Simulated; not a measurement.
# Sr2PbI4: one candidate of a structure search, part 2 of 4

The task: take a trial cell of Sr2PbI4 to zero force and stress.

DFT PBE+D3(BJ), scalar-relativistic, plane waves, PAW. The steps go on from the part before.

### 3 Coarse relaxation

input.yaml

```yaml
crystal:
  lattice:
    - [3.78597688, 0.0, 0.0]
    - [0.0, 3.78597688, 0.0]
    - [0.0, 0.0, 15.22724827]
  atoms:
    - { symbol: Sr, position: [0.5, 0.0, 0.73185681] }
    - { symbol: Sr, position: [0.0, 0.5, 0.26814319] }
    - { symbol: Pb, position: [0.5, 0.5, 0.0] }
    - { symbol: I, position: [0.0, 0.5, 0.61229869] }
    - { symbol: I, position: [0.0, 0.5, 0.85141494] }
    - { symbol: I, position: [0.5, 0.0, 0.14858506] }
    - { symbol: I, position: [0.5, 0.0, 0.38770131] }
basis:
  ecutwfc: 420
kpoints:
  mp_grid: { grid: [4, 4, 1] }
hamiltonian:
  xc: pbe
  dispersion: d3bj
scf:
  occupations: { method: gaussian, width: 0.1 }
  lower_state_search: "off"
output:
  forces: true
  stress: true
  eigenvalues: true
relax:
  adjacent_minimum: "off"
  f_tol: 0.04
  max_steps: 70
  cell: { stress_tol: 0.4 }
```

On the command line:

```sh
$ dft run input.yaml --threads 1 --pin off --max-ram 2560MiB --backend cpu --events-out ev --progress --plain --runs-dir out
```

Output:

```text
Warning: RAYON_NUM_THREADS=1 ignored (pool sized by the plan → 1); use --threads N
Engine: dft, x86_64-unknown-linux-gnu
Pseudopotentials: kind: paw
Pseudopotential: Sr, paw, valence charge 10, recommended cutoff 420 eV (normal), Sr.paw
Pseudopotential: Pb, paw, valence charge 14, recommended cutoff 420 eV (normal), Pb.paw
Pseudopotential: I, paw, valence charge 17, recommended cutoff 420 eV (normal), I.paw
Functional definition: PBE
  parameter kappa = 0.804
  parameter beta = 0.06672455060314922
  exchange = pbe_x(kappa = kappa, mu = beta*pi^2/3)
  correlation = pbe_c(beta = beta)
Crystal: 7 atoms, lattice volume = 218.262 Å³
Basis set: ecut = 420 eV, 4227 PW (Γ), exchange–correlation on 54×54×216 points (8 copies of the dense FFT grid, shifted against one another)
Bands: 62, of which v1, the nominal top of the filled ones, is band 51 counted from 1 (50 counted from 0)
Symmetry: 8 space group operations
Space group: P-4m2 (ITA 115), of the structure as read, at distance tolerance 6.0e-5 Å
k-points: 6 of 16
Non-local potential: Sr, projectors of the file, l = 0: 3, l = 1: 2, l = 2: 2
Non-local potential: Pb, projectors of the file, l = 0: 2, l = 1: 2, l = 2: 2, l = 3: 2
Non-local potential: I, projectors of the file, l = 0: 2, l = 1: 2, l = 2: 2, l = 3: 2
PAW form: soft (Blöchl's): semilocal exchange-correlation on the pseudo side does not see the compensation charge
PAW one-centre angular grid: Sr, 110 points (default); XC on 64 Gauss nodes
PAW one-centre angular grid: Pb, 590 points (default); XC on 64 Gauss nodes
PAW one-centre angular grid: I, 590 points (default); XC on 64 Gauss nodes
Initial density: superposition of atomic densities (neutral atoms: chi_scale 0, normalization atom), corrected by the library's trained network
Initial wavefunctions: pseudopotential atomic-orbital guess
Functional: x = pbe(κ = 0.804, μ = 0.2195149727645171), c = pbe(β = 0.06672455060314922)
SCF iter   1: F=—  HF=-49054.538183 eV  |F-HF|=—  |Δ(HF+E_count)|=         —  Δρ=3.15e-3  dr2=3.27e-1  ethr=1.77e-3  ⟨swp⟩=12.3  Hψ=2090  notcnv=0  defer=1
preconditioner: auto → LDOS  [insulator: Δε(μ)=0.273 eV  Ē_g=13.612 eV  σ=0.100 eV  W_gap=0.50  n_scr=58 (ndim 8)  ℏωp=19.1 eV  f_vac=0.036  D(μ)=2.90/eV (n_scr^D=6)  ε∞_Penn≈3.0  β→1.0]
SCF iter   2: F=—  HF=-49054.507237 eV  |F-HF|=—  |Δ(HF+E_count)|=   3.09e-2  Δρ=2.69e-3  dr2=4.81e-2  ethr=3.21e-4  ⟨swp⟩=3.0  Hψ=538  notcnv=0  defer=18
SCF iter   3: F=—  HF=-49054.499926 eV  |F-HF|=—  |Δ(HF+E_count)|=   7.31e-3  Δρ=1.64e-3  dr2=4.40e-2  ethr=4.71e-5  ⟨swp⟩=2.5  Hψ=716  notcnv=0  defer=18
SCF iter   4: F=—  HF=-49054.494896 eV  |F-HF|=—  |Δ(HF+E_count)|=   5.03e-3  Δρ=7.15e-4  dr2=2.50e-3  ethr=4.31e-5  ⟨swp⟩=1.8  Hψ=444  notcnv=0  defer=16
SCF iter   5: F=—  HF=-49054.494660 eV  |F-HF|=—  |Δ(HF+E_count)|=   2.36e-4  Δρ=3.83e-4  dr2=6.10e-4  ethr=2.45e-6  ⟨swp⟩=2.0  Hψ=600  notcnv=0  defer=16
SCF iter   6: F=—  HF=-49054.494592 eV  |F-HF|=—  |Δ(HF+E_count)|=   6.80e-5  Δρ=1.57e-4  dr2=2.45e-4  ethr=5.98e-7  ⟨swp⟩=2.0  Hψ=600  notcnv=0  defer=16
SCF iter   7: F=—  HF=-49054.494577 eV  |F-HF|=—  |Δ(HF+E_count)|=   1.51e-5  Δρ=5.32e-5  dr2=1.14e-5  ethr=2.40e-7  ⟨swp⟩=2.0  Hψ=414  notcnv=0  defer=16
SCF iter   8: F=—  HF=-49054.494402 eV  |F-HF|=—  |Δ(HF+E_count)|=   1.75e-4  Δρ=1.76e-5  dr2=8.84e-7  ethr=1.12e-8  ⟨swp⟩=3.0  Hψ=771  notcnv=0  defer=16
SCF iter   9: F=-49054.494403 eV  HF=-49054.494403 eV  |F-HF|=4.60e-8  |Δ(HF+E_count)|=   6.35e-7  Δρ=5.44e-6  dr2=6.18e-8  ethr=9.80e-11  ⟨swp⟩=13.2  Hψ=2219  notcnv=0
SCF 1 converged in 9 iterations: F = -49054.494403 eV  dr2 = 6.18e-8
relax step   1: F+E_penalty+E_count = -49054.49440317 eV  Δ(F+E_penalty+E_count) = +0.000e0 eV  max|allowed force component| = 1.722e0 eV/Å  Δτ_max = 0.0000 Å  P = +9.873 GPa  Ω = 218.262 Å³  (9 SCF iters, dr2 threshold 1.00e-7 eV, accepted)
Crystal: 7 atoms, lattice volume = 244.783 Å³
Basis set: ecut = 420 eV, 4853 PW (Γ), exchange–correlation on 54×54×216 points (8 copies of the dense FFT grid, shifted against one another)
Initial density: handed on by an earlier stage of this run
Initial wavefunctions: those handed on with the density
SCF iter   1: F=—  HF=-49056.651192 eV  |F-HF|=—  |Δ(HF+E_count)|=         —  Δρ=1.23e-2  dr2=3.67e0  ethr=3.10e-3  ⟨swp⟩=11.3  Hψ=1951  notcnv=0  defer=1
preconditioner: auto → LDOS  [insulator: Δε(μ)=0.121 eV  Ē_g=13.512 eV  σ=0.100 eV  W_gap=0.61  n_scr=58 (ndim 8)  ℏωp=18.1 eV  f_vac=0.054  D(μ)=3.95/eV (n_scr^D=20)  ε∞_Penn≈2.8  β→1.0]
SCF iter   2: F=—  HF=-49056.628400 eV  |F-HF|=—  |Δ(HF+E_count)|=   2.28e-2  Δρ=1.59e-2  dr2=2.58e0  ethr=3.10e-3  ⟨swp⟩=4.5  Hψ=872  notcnv=0  defer=23
SCF iter   3: F=—  HF=-49056.047827 eV  |F-HF|=—  |Δ(HF+E_count)|=   5.81e-1  Δρ=4.30e-3  dr2=1.61e-1  ethr=2.53e-3  ⟨swp⟩=4.0  Hψ=511  notcnv=0  defer=23
SCF iter   4: F=—  HF=-49056.026433 eV  |F-HF|=—  |Δ(HF+E_count)|=   2.14e-2  Δρ=2.50e-3  dr2=2.95e-2  ethr=1.58e-4  ⟨swp⟩=3.0  Hψ=801  notcnv=0  defer=18
SCF iter   5: F=—  HF=-49056.020599 eV  |F-HF|=—  |Δ(HF+E_count)|=   5.83e-3  Δρ=9.96e-4  dr2=1.28e-2  ethr=2.89e-5  ⟨swp⟩=2.0  Hψ=662  notcnv=0  defer=18
SCF iter   6: F=—  HF=-49056.020336 eV  |F-HF|=—  |Δ(HF+E_count)|=   2.62e-4  Δρ=4.93e-4  dr2=4.93e-3  ethr=1.25e-5  ⟨swp⟩=2.0  Hψ=407  notcnv=0  defer=18
SCF iter   7: F=—  HF=-49056.020185 eV  |F-HF|=—  |Δ(HF+E_count)|=   1.52e-4  Δρ=2.61e-4  dr2=1.28e-3  ethr=4.84e-6  ⟨swp⟩=1.0  Hψ=354  notcnv=0  defer=18
SCF iter   8: F=—  HF=-49056.020093 eV  |F-HF|=—  |Δ(HF+E_count)|=   9.13e-5  Δρ=1.00e-4  dr2=2.06e-4  ethr=1.25e-6  ⟨swp⟩=1.8  Hψ=366  notcnv=0  defer=18
SCF iter   9: F=—  HF=-49056.019915 eV  |F-HF|=—  |Δ(HF+E_count)|=   1.79e-4  Δρ=2.66e-5  dr2=3.47e-6  ethr=2.02e-7  ⟨swp⟩=1.8  Hψ=427  notcnv=0  defer=18
SCF iter  10: F=-49056.019914 eV  HF=-49056.019915 eV  |F-HF|=6.59e-8  |Δ(HF+E_count)|=   3.46e-7  Δρ=7.07e-6  dr2=2.10e-7  ethr=6.86e-10  ⟨swp⟩=16.0  Hψ=2037  notcnv=0
the search or the solves at the SCF's close seem to have found levels that the self-consistency loop had missed (the run counts 1). By its estimate they hold under 1e-12 electrons; where the run keeps them, the occupations were computed again with them
SCF 2 converged in 10 iterations: F = -49056.019914 eV  dr2 = 2.10e-7
relax step   2: F+E_penalty+E_count = -49056.01991448 eV  Δ(F+E_penalty+E_count) = -1.526e0 eV  max|allowed force component| = 4.432e-1 eV/Å  Δτ_max = 0.1942 Å  P = +3.223 GPa  Ω = 244.783 Å³  energy of the carried Pulay correction = -2.637e-3 eV  (10 SCF iters, dr2 threshold 7.00e-7 eV, accepted)
Crystal: 7 atoms, lattice volume = 255.109 Å³
Basis set: ecut = 420 eV, 4991 PW (Γ), exchange–correlation on 54×54×216 points (8 copies of the dense FFT grid, shifted against one another)
iter 1 solved again at ethr=6.15e-4 eV; its pass at ethr=3.10e-3 eV (dr2=6.27e-1 eV) is discarded
SCF iter   1: F=—  HF=-49056.569932 eV  |F-HF|=—  |Δ(HF+E_count)|=         —  Δρ=1.09e-2  dr2=6.41e-1  ethr=6.15e-4  ⟨swp⟩=1.5  Hψ=2085  notcnv=0
preconditioner: auto → LDOS  [insulator: Δε(μ)=0.167 eV  Ē_g=6.641 eV  σ=0.100 eV  W_gap=0.61  n_scr=60 (ndim 8)  ℏωp=12.3 eV  f_vac=0.032  D(μ)=4.62/eV (n_scr^D=28)  ε∞_Penn≈4.4  β→1.0]
SCF iter   2: F=—  HF=-49056.480047 eV  |F-HF|=—  |Δ(HF+E_count)|=   8.99e-2  Δρ=8.70e-3  dr2=2.58e-1  ethr=6.15e-4  ⟨swp⟩=5.0  Hψ=933  notcnv=0
SCF iter   3: F=—  HF=-49056.387462 eV  |F-HF|=—  |Δ(HF+E_count)|=   9.26e-2  Δρ=1.04e-3  dr2=7.92e-3  ethr=2.53e-4  ⟨swp⟩=3.7  Hψ=884  notcnv=0  defer=16
SCF iter   4: F=—  HF=-49056.386173 eV  |F-HF|=—  |Δ(HF+E_count)|=   1.29e-3  Δρ=4.86e-4  dr2=2.41e-3  ethr=7.77e-6  ⟨swp⟩=2.0  Hψ=661  notcnv=0  defer=16
SCF iter   5: F=—  HF=-49056.385823 eV  |F-HF|=—  |Δ(HF+E_count)|=   3.50e-4  Δρ=2.31e-4  dr2=7.39e-4  ethr=2.36e-6  ⟨swp⟩=2.8  Hψ=602  notcnv=0  defer=16
SCF iter   6: F=—  HF=-49056.385801 eV  |F-HF|=—  |Δ(HF+E_count)|=   2.20e-5  Δρ=1.55e-4  dr2=2.56e-4  ethr=7.25e-7  ⟨swp⟩=2.0  Hψ=415  notcnv=0  defer=16
SCF iter   7: F=—  HF=-49056.385609 eV  |F-HF|=—  |Δ(HF+E_count)|=   1.91e-4  Δρ=3.49e-5  dr2=1.35e-5  ethr=2.51e-7  ⟨swp⟩=2.0  Hψ=624  notcnv=0  defer=16
SCF iter   8: F=-49056.385611 eV  HF=-49056.385611 eV  |F-HF|=6.54e-8  |Δ(HF+E_count)|=   1.39e-6  Δρ=1.13e-5  dr2=4.58e-7  ethr=6.86e-10  ⟨swp⟩=12.7  Hψ=2159  notcnv=0
WARN: dispersion: an atom stands within reach of a switch of its C6 between two reference coordination numbers of its element: through that C6 alone, e_disp changes by 0.025 eV or more while the distances to its neighbours run over a stretch of 0.05 Å that contains this geometry (sites counted from 0 in the run's list of atoms or, in a supercell that it derives, in that cell's: here a list of 7) — site 2 (Pb): coordination number 3.325 (about 3.01 to 3.64 with every neighbour 0.05 Å farther or nearer), switch near 3.409 between the references 2.908 (weight 0.66) and 3.910 (weight 0.34), e_disp changing by some 0.03 eV. This is how the published method behaves, and the energy and the forces stay consistent. Where you compare this geometry's total energy with another's, compare their components.e_disp too, and, where the geometries are yours to choose, keep both on one side of the switch, which a site's coordination number tells: a relaxation that ends in reach of it can search the other side under relax.adjacent_minimum: search, except where no move that the cell, the constraints and the symmetry allow carries the atom there
SCF 3 converged in 8 iterations: F = -49056.385611 eV  dr2 = 4.58e-7
relax step   3: F+E_penalty+E_count = -49056.38561093 eV  Δ(F+E_penalty+E_count) = -3.657e-1 eV  max|allowed force component| = 5.256e-1 eV/Å  Δτ_max = 0.1972 Å  P = +1.363 GPa  Ω = 255.109 Å³  energy of the carried Pulay correction = -3.585e-3 eV  (8 SCF iters, dr2 threshold 7.00e-7 eV, accepted)
[... 14 lines left out ...]
relax step   4: F+E_penalty+E_count = -49056.50681498 eV  Δ(F+E_penalty+E_count) = -1.212e-1 eV  max|allowed force component| = 1.158e-1 eV/Å  Δτ_max = 0.2000 Å  P = +0.070 GPa  Ω = 264.409 Å³  energy of the carried Pulay correction = -4.404e-3 eV  (8 SCF iters, dr2 threshold 7.00e-7 eV, accepted)
[... 12 lines left out ...]
relax step   5: F+E_penalty+E_count = -49056.51208185 eV  Δ(F+E_penalty+E_count) = -5.267e-3 eV  max|allowed force component| = 1.018e-2 eV/Å  Δτ_max = 0.0357 Å  P = +0.015 GPa  Ω = 264.075 Å³  energy of the carried Pulay correction = -4.375e-3 eV  (8 SCF iters, dr2 threshold 7.00e-7 eV, accepted)
Basis set: ecut = 420 eV, 5183 PW (Γ), exchange–correlation on 54×54×240 points (8 copies of the dense FFT grid, shifted against one another)
Initial wavefunctions: pseudopotential atomic-orbital guess (no wavefunctions were taken with the density)
iter 1 solved again at ethr=4.62e-6 eV; its pass at ethr=3.10e-3 eV (dr2=4.71e-3 eV) is discarded
SCF iter   1: F=—  HF=-49056.424395 eV  |F-HF|=—  |Δ(HF+E_count)|=         —  Δρ=1.54e-3  dr2=2.28e-4  ethr=4.62e-6  ⟨swp⟩=2.8  Hψ=2935  notcnv=0
preconditioner: auto → LDOS  [insulator: Δε(μ)=0.144 eV  Ē_g=6.459 eV  σ=0.100 eV  W_gap=0.66  n_scr=60 (ndim 8)  ℏωp=12.1 eV  f_vac=0.036  D(μ)=5.65/eV (n_scr^D=38)  ε∞_Penn≈4.5  β→1.0]
SCF iter   2: F=—  HF=-49056.516084 eV  |F-HF|=—  |Δ(HF+E_count)|=   9.17e-2  Δρ=1.27e-4  dr2=1.22e-4  ethr=2.24e-7  ⟨swp⟩=3.2  Hψ=630  notcnv=0
SCF iter   3: F=—  HF=-49056.515917 eV  |F-HF|=—  |Δ(HF+E_count)|=   1.67e-4  Δρ=8.19e-5  dr2=1.46e-5  ethr=1.20e-7  ⟨swp⟩=2.2  Hψ=619  notcnv=0
SCF iter   4: F=—  HF=-49056.516041 eV  |F-HF|=—  |Δ(HF+E_count)|=   1.25e-4  Δρ=3.97e-5  dr2=6.82e-6  ethr=1.43e-8  ⟨swp⟩=2.2  Hψ=634  notcnv=0
SCF iter   5: F=—  HF=-49056.516219 eV  |F-HF|=—  |Δ(HF+E_count)|=   1.78e-4  Δρ=1.38e-5  dr2=1.50e-6  ethr=6.69e-9  ⟨swp⟩=2.0  Hψ=595  notcnv=0
SCF iter   6: F=—  HF=-49056.516219 eV  |F-HF|=—  |Δ(HF+E_count)|=   2.76e-7  Δρ=5.76e-6  dr2=3.21e-7  ethr=1.47e-9  ⟨swp⟩=2.0  Hψ=598  notcnv=0
SCF iter   7: F=—  HF=-49056.516219 eV  |F-HF|=—  |Δ(HF+E_count)|=   7.51e-8  Δρ=2.23e-6  dr2=3.77e-8  ethr=3.15e-10  ⟨swp⟩=2.0  Hψ=471  notcnv=0
SCF iter   8: F=-49056.516219 eV  HF=-49056.516219 eV  |F-HF|=1.96e-10  |Δ(HF+E_count)|=   8.48e-9  Δρ=6.84e-7  dr2=1.72e-9  ethr=4.39e-12  ⟨swp⟩=6.7  Hψ=1815  notcnv=0
SCF 6 converged in 8 iterations: F = -49056.516219 eV  dr2 = 1.72e-9
relax step   6: F+E_penalty+E_count = -49056.51621894 eV  Δ(F+E_penalty+E_count) = -4.137e-3 eV  max|allowed force component| = 1.023e-2 eV/Å  Δτ_max = 0.0000 Å  P = +0.030 GPa  Ω = 264.075 Å³  stress off target by 3.21e-2 GPa  SCF on the basis re-selected at this cell (its energy is not comparable with the rows above)  (8 SCF iters)
basis re-selected at this cell: Δ(F+E_penalty+E_count) = -4.137e-3 eV, ΔP = +0.014 GPa vs the last step (what re-selecting the basis moved, of the pressure what is left beyond the Pulay correction that the steps carried, after the strain that the cell walked since its last selection, with what the two solves' SCF thresholds leave and, on support functions, any second-order correction that the steps lacked; it is no measure of the basis error at this ecutwfc). The dense FFT grid was sized anew with the basis: this SCF ran on 27×27×120 points, the steps before it on 27×27×108, so part of this shift can come from that change (see relax.cell in the input reference). This SCF's stress stands 3.21e-2 GPa from its target on what of the cell is left free (relax.cell.stress_tol is 4.00e-1 GPa) and its largest allowed force component is 1.02e-2 eV/Å (relax.f_tol is 4.00e-2 eV/Å): within both
SCF converged after 8 iterations
Free energy (F): -49056.516219 eV
Harris-Foulkes:  -49056.516219 eV  (|F-HF|=1.96e-10)
Internal energy: -49056.487911 eV  (E = F + TS)
E sigma→0 (E₀):  -49056.502065 eV
Entropy (-TS):   -0.028308 eV (-4.044 meV/atom)
Fermi energy:    8.619677 eV
--- Per-component energies (eV) ---
  E_band       = -1755.138671
  E_kinetic    = 1534.782201
  E_local      = -10768.550282  (includes V_loc(G=0)·N_el)
  E_nonlocal   = 390.733482
  E_hartree    = 5071.380430
  E_xc         = -1080.354595
  E_vxc        = -971.914785  (∫ρ·V_xc dr)
  E_paw        = -35060.300019  (= ΣΔE_a)
  E_vpaw       = -2082.951622  (= ΣTr[D̂ρ^β])
  E_aug_tail   = 0.000014  (compensation charges beyond the density's cutoff)
  E_ewald      = -9141.855068
  E_disp       = -2.324074  (pairwise vdW)
  E_smearing   = -0.028308  (= −TS)
  E_closure    = -0.000000  (closes the sum)
  Σ components = -49056.516219   (vs F -49056.516219, Δ=0.00e0)
--- Forces (eV/Å), atoms counted from 1 ---
  atom   1  Sr    -0.00000000    -0.00000000    -0.01005461
  atom   2  Sr    -0.00000000    -0.00000000     0.01005461
  atom   3  Pb     0.00000000     0.00000000     0.00000000
  atom   4  I     -0.00000000    -0.00000000     0.01023446
  atom   5  I     -0.00000000    -0.00000000     0.00360288
  atom   6  I     -0.00000000    -0.00000000    -0.00360288
  atom   7  I     -0.00000000    -0.00000000    -0.01023446
  max |Σ_I F_I| component: 4.13e-17 eV/Å
--- Stress (GPa, compression-positive) ---
        0.028554      -0.000000      -0.000000
       -0.000000       0.028554       0.000000
       -0.000000       0.000000       0.032058
  P = ⅓ Tr σ = 0.0297 GPa (0.297 kbar)
--- Band table (eV; the first three rows and the last of 6) ---
  k-point 0: bands = ["-37.8295", "-37.8295", "-37.8287", "-37.8287", "-37.8135", "-37.8135", "-37.8123", "-37.8123", "-37.8068", "-37.8068", "-37.5315", "-37.5313", "-37.5290", "-37.5289", "-37.5240", "-37.5240", "-37.5232", "-37.5232", "-37.5213", "-37.5212", "-28.2876", "-28.2876", "-10.3874", "-10.3849", "-10.2222", "-10.2222", "-10.2185", "-10.2185", "-9.1717", "-9.0887", "-9.0887", "-8.9905", "-8.9156", "-5.9414", "-5.8495", "-5.5107", "-5.2134", "-0.6783", "2.9690", "3.0664", "5.0870", "5.3155", "5.3155", "5.3755", "5.3755", "5.4001", "5.4215", "5.4215", "5.8221", "5.8221", "8.5210", "8.5245", "8.9577", "9.8351", "10.0396", "10.7034", "10.8851", "10.8851", "11.7596", "12.0740", "12.1076", "12.2994"]
  k-point 1: bands = ["-37.8297", "-37.8295", "-37.8287", "-37.8282", "-37.8137", "-37.8135", "-37.8125", "-37.8125", "-37.8065", "-37.8061", "-37.5316", "-37.5315", "-37.5285", "-37.5283", "-37.5241", "-37.5239", "-37.5234", "-37.5232", "-37.5211", "-37.5210", "-28.2815", "-28.2815", "-10.3642", "-10.3609", "-10.3522", "-10.3511", "-10.2098", "-10.2060", "-9.1632", "-9.1015", "-9.0878", "-8.9642", "-8.9248", "-5.7000", "-5.6480", "-5.3936", "-5.1508", "-0.3922", "3.2514", "3.3003", "3.7867", "3.9395", "4.3269", "4.4925", "5.2913", "5.3583", "5.4601", "5.5449", "5.6135", "5.8831", "8.3074", "9.1817", "9.3290", "9.3686", "10.8814", "10.9608", "11.0988", "11.2720", "11.3366", "11.5104", "11.7708", "11.9003"]
  k-point 2: bands = ["-37.8298", "-37.8295", "-37.8287", "-37.8277", "-37.8138", "-37.8135", "-37.8126", "-37.8126", "-37.8063", "-37.8054", "-37.5317", "-37.5317", "-37.5280", "-37.5279", "-37.5242", "-37.5238", "-37.5236", "-37.5233", "-37.5209", "-37.5208", "-28.2753", "-28.2753", "-10.4965", "-10.4935", "-10.3184", "-10.3183", "-10.1972", "-10.1934", "-9.1562", "-9.1141", "-9.0869", "-8.9366", "-8.9340", "-5.4750", "-5.4404", "-5.1585", "-5.1571", "-0.0582", "2.7394", "2.7467", "3.3215", "3.4663", "3.8430", "4.2147", "5.2252", "5.3037", "5.3599", "5.4258", "5.9600", "6.0104", "7.2116", "8.7042", "9.1981", "9.7501", "11.0471", "11.1516", "11.2905", "11.3612", "11.4289", "11.8327", "12.1330", "12.2090"]
  k-point 5: bands = ["-37.8298", "-37.8298", "-37.8277", "-37.8277", "-37.8138", "-37.8138", "-37.8129", "-37.8129", "-37.8049", "-37.8049", "-37.5320", "-37.5320", "-37.5268", "-37.5268", "-37.5245", "-37.5240", "-37.5238", "-37.5232", "-37.5205", "-37.5205", "-28.2638", "-28.2638", "-10.4115", "-10.4114", "-10.4083", "-10.4082", "-10.2861", "-10.2861", "-9.1361", "-9.1115", "-9.1115", "-8.9561", "-8.8851", "-5.2887", "-5.2887", "-4.8932", "-4.8932", "0.5392", "3.2703", "3.3835", "3.3945", "3.5697", "3.6006", "3.7101", "3.7101", "3.7211", "4.0384", "4.0436", "5.4898", "5.4898", "7.9328", "7.9328", "9.1989", "9.7414", "9.7414", "11.1076", "11.2593", "11.2593", "11.5903", "11.5913", "11.6989", "11.9702"]
--- Relaxed structure (5 steps of the walk, 5 accepted, 1 SCFs on fresh bases) ---
  F+E_penalty+E_count = -49056.51621894 eV   max|allowed force component| = 1.023e-2 eV/Å   (the final SCF, on the basis selected at the relaxed cell)
  cell:  # Å, volume = 264.0753 Å³
    - [4.007377511013072, -4.844169377105078e-34, -5.691899018098466e-33]
    - [-4.844169377105078e-34, 4.007377511013072, 0.0]
    - [-2.2892891907029966e-32, 0.0, 16.443994212156593]
  atoms:
    - { symbol: Sr, position: [0.5, 1.0691058840368783e-50, 0.7014423864622328] }
    - { symbol: Sr, position: [-2.2982381117690115e-33, 0.5, 0.29855761353776716] }
    - { symbol: Pb, position: [0.5, 0.5, -4.2314005201786284e-19] }
    - { symbol: I, position: [9.828828604482495e-34, 0.5, 0.5906003944927677] }
    - { symbol: I, position: [5.504870734118673e-34, 0.5, 0.820260306075169] }
    - { symbol: I, position: [0.5, 1.0691058840368783e-50, 0.17973969392483108] }
    - { symbol: I, position: [0.5, 1.0691058840368783e-50, 0.4093996055072324] }
```

Run time: 1.9 min. Hardware: 1 thread of Intel Xeon at 2.50GHz (Skylake/Cascade Lake), shared host; peak memory 0.52 GiB.

Relaxation path:

```csv
step,energy from step 1 (eV/cell),largest force component (eV/Å),pressure (GPa),volume (Å³)
1,0.0000,1.7215,9.87,218.26
2,-1.5255,0.4432,3.22,244.78
3,-1.8912,0.5256,1.36,255.11
4,-2.0124,0.1158,0.07,264.41
5,-2.0177,0.0102,0.02,264.08
6,-2.0218,0.0102,0.03,264.08
```

Step 1 is the start. Step 6 repeats the geometry before it on a plane-wave basis chosen anew for that cell, so its energy need not be comparable with the rows above.

|  | before | after | change |
| --- | --- | --- | --- |
| a (Å) | 3.786 | 4.007 | +5.8 % |
| b (Å) | 3.786 | 4.007 | +5.8 % |
| c (Å) | 15.227 | 16.444 | +8.0 % |
| volume (Å³/atom) | 31.18 | 37.73 | +21.0 % |
| shortest distance (Å) | 2.950 | 3.369 | +14.2 % |
| space group (0.01 Å) | P-4m2 | P-4m2 | same |

Forces and stress were held to the start's 8 operations: a distortion of lower symmetry was not tested.

(Continued in part 3 of 4.)
